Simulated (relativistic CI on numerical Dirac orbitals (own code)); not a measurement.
**Sb¹⁷⁺: one ion under different settings**

Aim: see what numerical and physical settings do to the SCF, the total energy and the lowest levels of Sb¹⁷⁺.

Method: Dirac-Coulomb-Breit CI, KLI orbitals optimised for each configuration, model QED (radiative potential, 1s self-energy scaled to tabulated hydrogen-like ionisation energies), numerical settings as typed. Code: relativistic CI on numerical Dirac orbitals (own code) version 3.

## 1. Starting point

* ion: Sb¹⁷⁺ (Sb XVIII)
* nuclear charge: 51
* electrons: 34
* isotope: A = 121

## 2. The usual input

The run's settings:

```ini
atom Sb  Z=51  charge=17  electrons=34
nucleus A=121  rms_radius_fm=4.6802
hamiltonian dirac-coulomb  breit=on  qed=on  c_scale=1
orbitals kli  potential=per-configuration
slater_scale 1
correlation none
mixing on
grid step=0.0125 r_max=8.3
scf mixing=0.4 start=green max_iterations=150 tolerance=2e-08 node_fill=0.05
configurations
  [Ar] 3d10 4s2 4p4
  [Ar] 3d10 4s 4p5
end
```

Launch:

```sh
$ python run_levels.py task.json out
```

One command runs all members of the session, one after another, from task.json.

Main fields of the result record, rounded:

```text
{
  "status": "converged",
  "levels [i, E_cm, J2, conf, term, w_term, w_jj]": [
    [0, 0, 4, "4s2 4p4", "3P", 0.7969, 0.9783],
    [1, 37290.891, 0, "4s2 4p4", "3P", 0.5631, 0.9466],
    [2, 83147.68, 2, "4s2 4p4", "3P", 1, 1],
    [3, 107714, 4, "4s2 4p4", "1D", 0.7969, 0.9783],
    [4, 212597.83, 0, "4s2 4p4", "1S", 0.5631, 0.9466],
    [5, 482786.48, 4, "4s 4p5", "3P*", 1, 1],
    [6, 526392.2, 2, "4s 4p5", "3P*", 0.8625, 0.7038],
    [7, 574267.6, 0, "4s 4p5", "3P*", 1, 1],
    [8, 652732.36, 2, "4s 4p5", "1P*", 0.8625, 0.7038]
  ],
  "total_energy [Ha]": -6361.0176469,
  "n_levels_all": 9,
  "overlap": 5.39001e-12,
  "scf_iterations": [10, 10],
  "orbital_energies [Ha]": {"1s": -1128.77, "2s": -185.965, "2p1/2": -175.053, "2p3/2": -165.812, "3s": -49.3776, "3p1/2": -44.9355, "3p3/2": -43.1915, "3d3/2": -35.4213, "3d5/2": -35.055, "4s": -19.6682, "4p1/2": -18.0216, "4p3/2": -17.5925},
  "configurations [conf, odd, states, E_av_Ha, breit_Ha, qed_Ha]": [
    ["4s2 4p4", 0, 15, -6368.565503, 4.702, 3.161],
    ["4s 4p5", 1, 12, -6366.396825, 4.704, 3.153]
  ],
  "scf_steps of the first configuration [iteration, E_Ha, residual, outer_eigenvalue_Ha]": [
    [1, -6277.916613, 4.98, -28.31],
    [2, -6345.534494, 2.56, -22.6],
    [3, -6368.322801, 0.19, -17.76],
    [4, -6368.49463, 0.145, -17.87],
    [5, -6368.565413, 0.00104, -17.59],
    [6, -6368.565511, 0.000816, -17.59],
    [7, -6368.565503, 6.49e-06, -17.59],
    [8, -6368.565503, 1.26e-06, -17.59],
    [9, -6368.565503, 2.07e-07, -17.59],
    [10, -6368.565503, 7.33e-09, -17.59]
  ]
}
```

Run time: 0.079 s. Hardware: 1 thread, shared host.

## 3. Start potential thomas-fermi

The settings differ from step 2 so:

```diff
@@ -8,3 +8,3 @@
 grid step=0.0125 r_max=8.3
-scf mixing=0.4 start=green max_iterations=150 tolerance=2e-08 node_fill=0.05
+scf mixing=0.4 start=thomas-fermi max_iterations=150 tolerance=2e-08 node_fill=0.05
 configurations
```

Result record:

```text
{
  "status": "converged",
  "levels [i, E_cm, J2, conf, term, w_term]": [
    [0, 0, 4, "4s2 4p4", "3P", 0.7969],
    [1, 37290.891, 0, "4s2 4p4", "3P", 0.5631],
    [2, 83147.68, 2, "4s2 4p4", "3P", 1],
    [3, 107714, 4, "4s2 4p4", "1D", 0.7969],
    [4, 212597.83, 0, "4s2 4p4", "1S", 0.5631],
    [5, 482786.48, 4, "4s 4p5", "3P*", 1],
    [6, 526392.2, 2, "4s 4p5", "3P*", 0.8625],
    [7, 574267.6, 0, "4s 4p5", "3P*", 1],
    "... 1 more rows left out ..."
  ],
  "total_energy [Ha]": -6361.0176469,
  "n_levels_all": 9,
  "overlap": 5.38942e-12,
  "scf_iterations": [11, 10],
  "orbital_energies [Ha]": {"1s": -1128.77, "2s": -185.965, "2p1/2": -175.053, "2p3/2": -165.812, "3s": -49.3776, "3p1/2": -44.9355, "3p3/2": -43.1915, "3d3/2": -35.4213, "3d5/2": -35.055, "4s": -19.6682, "4p1/2": -18.0216, "4p3/2": -17.5925},
  "configurations [conf, odd, states, E_av_Ha, breit_Ha, qed_Ha]": [
    ["4s2 4p4", 0, 15, -6368.565503, 4.702, 3.161],
    ["4s 4p5", 1, 12, -6366.396825, 4.704, 3.153]
  ],
  "scf_steps of the first configuration [iteration, E_Ha, residual, outer_eigenvalue_Ha]": [
    [1, -6317.418907, 2.84, -14.76],
    [2, -6363.204202, 1.19, -16.45],
    [3, -6368.471525, 0.154, -17.45],
    [4, -6368.528566, 0.0983, -17.7],
    [5, -6368.564264, 0.0147, -17.61],
    [6, -6368.565471, 0.00462, -17.59],
    [7, -6368.565505, 9.29e-05, -17.59],
    [8, -6368.565503, 6.13e-06, -17.59],
    [9, -6368.565503, 3.87e-07, -17.59],
    [10, -6368.565503, 2.98e-08, -17.59],
    [11, -6368.565503, 1.92e-09, -17.59]
  ]
}
```

Wall time 0.081 s (1 thread, shared host).

## 4. Tolerance 1e-05, end of the grid 5.81, node fill 0.5

The settings differ from step 3 so:

```diff
@@ -7,4 +7,4 @@
 mixing on
-grid step=0.0125 r_max=8.3
-scf mixing=0.4 start=thomas-fermi max_iterations=150 tolerance=2e-08 node_fill=0.05
+grid step=0.0125 r_max=5.81
+scf mixing=0.4 start=green max_iterations=150 tolerance=1e-05 node_fill=0.5
 configurations
```

Result record:

```text
{
  "status": "converged",
  "levels [i, E_cm, J2, conf, term, w_term]": [
    [0, 0, 4, "4s2 4p4", "3P", 0.7959],
    [1, 37182.66, 0, "4s2 4p4", "3P", 0.5609],
    [2, 83608.176, 2, "4s2 4p4", "3P", 1],
    [3, 108036.27, 4, "4s2 4p4", "1D", 0.7959],
    [4, 213213.44, 0, "4s2 4p4", "1S", 0.5609],
    [5, 483045.07, 4, "4s 4p5", "3P*", 1],
    [6, 526690.63, 2, "4s 4p5", "3P*", 0.8602],
    [7, 574958.14, 0, "4s 4p5", "3P*", 1],
    "... 1 more rows left out ..."
  ],
  "total_energy [Ha]": -6361.0037226,
  "n_levels_all": 9,
  "overlap": 5.7039e-12,
  "scf_iterations": [8, 8],
  "orbital_energies [Ha]": {"1s": -1126.26, "2s": -184.863, "2p1/2": -173.812, "2p3/2": -164.621, "3s": -48.915, "3p1/2": -44.447, "3p3/2": -42.7191, "3d3/2": -34.9235, "3d5/2": -34.5636, "4s": -19.5224, "4p1/2": -17.874, "4p3/2": -17.4538},
  "configurations [conf, odd, states, E_av_Ha, breit_Ha, qed_Ha]": [
    ["4s2 4p4", 0, 15, -6368.526854, 4.682, 3.158],
    ["4s 4p5", 1, 12, -6366.358315, 4.684, 3.15]
  ],
  "scf_steps of the first configuration [iteration, E_Ha, residual, outer_eigenvalue_Ha]": [
    [1, -6277.916613, 5.09, -28.31],
    [2, -6346.508076, 2.61, -22.52],
    [3, -6368.076662, 0.2, -17.63],
    [4, -6368.558961, 0.151, -17.74],
    [5, -6368.528218, 0.00179, -17.45],
    [6, -6368.526358, 0.000724, -17.45],
    [7, -6368.526811, 6.59e-05, -17.45],
    [8, -6368.526854, 5.86e-06, -17.45]
  ]
}
```

Wall time 0.074 s (1 thread, shared host).

## 5. Speed-of-light factor 1.25

The run's settings:

```ini
atom Sb  Z=51  charge=17  electrons=34
nucleus A=121  rms_radius_fm=4.6802
hamiltonian dirac-coulomb  breit=on  qed=on  c_scale=1.25
orbitals kli  potential=per-configuration
slater_scale 1
correlation none
mixing on
grid step=0.0125 r_max=8.3
scf mixing=0.4 start=green max_iterations=150 tolerance=2e-08 node_fill=0.05
configurations
  [Ar] 3d10 4s2 4p4
  [Ar] 3d10 4s 4p5
end
```

Result record:

```text
{
  "status": "converged",
  "levels [i, E_cm, J2, conf, term, w_term]": [
    [0, 0, 4, "4s2 4p4", "3P", 0.8484],
    [1, 32526.209, 0, "4s2 4p4", "3P", 0.6929],
    [2, 49424.094, 2, "4s2 4p4", "3P", 1],
    [3, 75036.66, 4, "4s2 4p4", "1D", 0.8484],
    [4, 149597.94, 0, "4s2 4p4", "1S", 0.6929],
    [5, 440487.17, 4, "4s 4p5", "3P*", 1],
    [6, 471688.99, 2, "4s 4p5", "3P*", 0.9423],
    [7, 497330.55, 0, "4s 4p5", "3P*", 1],
    "... 1 more rows left out ..."
  ],
  "total_energy [Ha]": -6300.1764747,
  "n_levels_all": 9,
  "overlap": 5.52065e-12,
  "scf_iterations": [10, 10],
  "orbital_energies [Ha]": {"1s": -1113.44, "2s": -182.169, "2p1/2": -171.598, "2p3/2": -165.868, "3s": -48.5696, "3p1/2": -44.2401, "3p3/2": -43.1612, "3d3/2": -35.44, "3d5/2": -35.2054, "4s": -19.4542, "4p1/2": -17.8436, "4p3/2": -17.5773},
  "configurations [conf, odd, states, E_av_Ha, breit_Ha, qed_Ha]": [
    ["4s2 4p4", 0, 15, -6305.667227, 2.967, 2.738],
    ["4s 4p5", 1, 12, -6303.644522, 2.968, 2.731]
  ],
  "scf_steps of the first configuration [iteration, E_Ha, residual, outer_eigenvalue_Ha]": [
    [1, -6218.128677, 4.88, -28.15],
    [2, -6283.36573, 2.51, -22.53],
    [3, -6305.436269, 0.186, -17.74],
    [4, -6305.599114, 0.142, -17.85],
    [5, -6305.667155, 0.00087, -17.58],
    [6, -6305.667236, 0.000797, -17.58],
    [7, -6305.667227, 1.1e-05, -17.58],
    [8, -6305.667227, 7.37e-07, -17.58],
    [9, -6305.667227, 4.22e-07, -17.58],
    [10, -6305.667227, 2.84e-09, -17.58]
  ]
}
```

It took 0.08 s on 1 thread, shared host.

A changed speed of light describes a fictitious ion. The QED potentials keep the true α.

## 6. Potential mixing 0.7

The run's settings:

```ini
atom Sb  Z=51  charge=17  electrons=34
nucleus A=121  rms_radius_fm=4.6802
hamiltonian dirac-coulomb  breit=on  qed=on  c_scale=1
orbitals kli  potential=per-configuration
slater_scale 1
correlation none
mixing on
grid step=0.0125 r_max=8.3
scf mixing=0.7 start=green max_iterations=150 tolerance=2e-08 node_fill=0.05
configurations
  [Ar] 3d10 4s2 4p4
  [Ar] 3d10 4s 4p5
end
```

Result record:

```text
{
  "status": "converged",
  "levels [i, E_cm, J2, conf, term, w_term]": [
    [0, 0, 4, "4s2 4p4", "3P", 0.7969],
    [1, 37290.891, 0, "4s2 4p4", "3P", 0.5631],
    [2, 83147.68, 2, "4s2 4p4", "3P", 1],
    [3, 107714, 4, "4s2 4p4", "1D", 0.7969],
    [4, 212597.83, 0, "4s2 4p4", "1S", 0.5631],
    [5, 482786.48, 4, "4s 4p5", "3P*", 1],
    [6, 526392.2, 2, "4s 4p5", "3P*", 0.8625],
    [7, 574267.6, 0, "4s 4p5", "3P*", 1],
    "... 1 more rows left out ..."
  ],
  "total_energy [Ha]": -6361.0176469,
  "n_levels_all": 9,
  "overlap": 5.38854e-12,
  "scf_iterations": [9, 9],
  "orbital_energies [Ha]": {"1s": -1128.77, "2s": -185.965, "2p1/2": -175.053, "2p3/2": -165.812, "3s": -49.3776, "3p1/2": -44.9355, "3p3/2": -43.1915, "3d3/2": -35.4213, "3d5/2": -35.055, "4s": -19.6682, "4p1/2": -18.0216, "4p3/2": -17.5925},
  "configurations [conf, odd, states, E_av_Ha, breit_Ha, qed_Ha]": [
    ["4s2 4p4", 0, 15, -6368.565503, 4.702, 3.161],
    ["4s 4p5", 1, 12, -6366.396825, 4.704, 3.153]
  ],
  "scf_steps of the first configuration [iteration, E_Ha, residual, outer_eigenvalue_Ha]": [
    [1, -6277.916613, 4.98, -28.31],
    [2, -6367.837926, 0.499, -19.05],
    [3, -6368.557352, 0.033, -17.75],
    [4, -6368.565221, 0.0086, -17.61],
    [5, -6368.565505, 0.000809, -17.59],
    [6, -6368.565502, 3.94e-05, -17.59],
    [7, -6368.565503, 5.22e-06, -17.59],
    [8, -6368.565503, 5.15e-07, -17.59],
    [9, -6368.565503, 4.65e-10, -17.59]
  ]
}
```

Run time: 0.076 s. Hardware: 1 thread, shared host.

## 7. Comparison

| setting | total energy less usual (Ha) | largest shift of a level among the lowest eight of both runs, same label and place (cm⁻¹) | SCF iterations | time | lowest level | kind of change |
| --- | --- | --- | --- | --- | --- | --- |
| usual | 0 | 0 | 20 | 0.079 s | 4p4 3P2 | - |
| start potential thomas-fermi | 0 | 0 | 21 | 0.081 s | 4p4 3P2 | numerical |
| tolerance 1e-05, end of the grid 5.81, node fill 0.5 | 0.0139 | 691 | 16 | 0.074 s | 4p4 3P2 | numerical |
| speed-of-light factor 1.25 | 60.8 | 76900 | 20 | 0.08 s | 4p4 3P2 | unphysical constant |
| potential mixing 0.7 | 0 | 0 | 18 | 0.076 s | 4p4 3P2 | numerical |

## 8. Outcome

```
                    quantity          value
lowest level, usual settings        4p4 3P2
                total energy  -6361.0176 Ha
            first excitation     37291 cm⁻¹
```

**Reading.** Among the runs whose levels can be followed, they move most under «speed-of-light factor 1.25» (unphysical constant), by up to 76900 cm⁻¹. No visible change in the result comes from «start potential thomas-fermi» or «potential mixing 0.7». Only the listed configurations are in the model.
